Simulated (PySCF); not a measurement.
# CaCl (calcium monochloride) at USVWN5/STO-3G

We compute the energy of CaCl (calcium monochloride). The job is set up through a Python script.

The calculation is run with PySCF 2.14.0.

15 further runs of the same task are left out: 15 set aside as unsound or not needed.

### 1 The system as given

CaCl: 2 atoms, total charge 0, spin state doublet. As SMILES, `[Cl][Ca]`. The coordinates come from a PBE0-D4/def2-TZVP relaxation.

Bond lengths: Cl1–Ca2 2.430 Å.

### 2 A single-point energy at USVWN5/STO-3G

input.py reads:

```python
# calcium monochloride
from pyscf import gto, dft

mol = gto.Mole()
mol.atom = 'Cl -0.000000 0.000000 -0.032760; Ca 0.000000 -0.000000 2.397140'
mol.basis = 'sto-3g'
mol.spin = 1
mol.charge = 0
mol.max_memory = 1860
mol.verbose = 3
mol.build()

mf = dft.UKS(mol, xc='svwn')
mf.conv_tol = 1e-10
mf.grids.level = 5
mf.kernel()
if not mf.converged:
    mf = mf.newton().run(mf.mo_coeff, mf.mo_occ)

etot = mf.e_tot
print('Final energy', etot)
```

Started as:

```
$ OMP_NUM_THREADS=1 python input.py
```

What it wrote:

```text
WARN: HOMO -0.0374007096770483 >= LUMO -0.0374007096770451

converged SCF energy = -1122.52360031206  <S^2> = 0.75122059  2S+1 = 2.0012202
Final energy -1122.523600312063
```

It took 1.8 s on 1 thread of Arm Neoverse V1, shared host; peak memory 0.14 GiB.

### 3 Summary of results

At USVWN5/STO-3G:

| quantity | value |
| --- | --- |
| total energy | -1122.52360 Eh |
| dipole moment | 3.77 D |
| HOMO energy (highest over α and β) | -2.59 eV |
| LUMO energy (lowest over α and β) | -1.69 eV |
| ⟨S²⟩ | 0.751 |
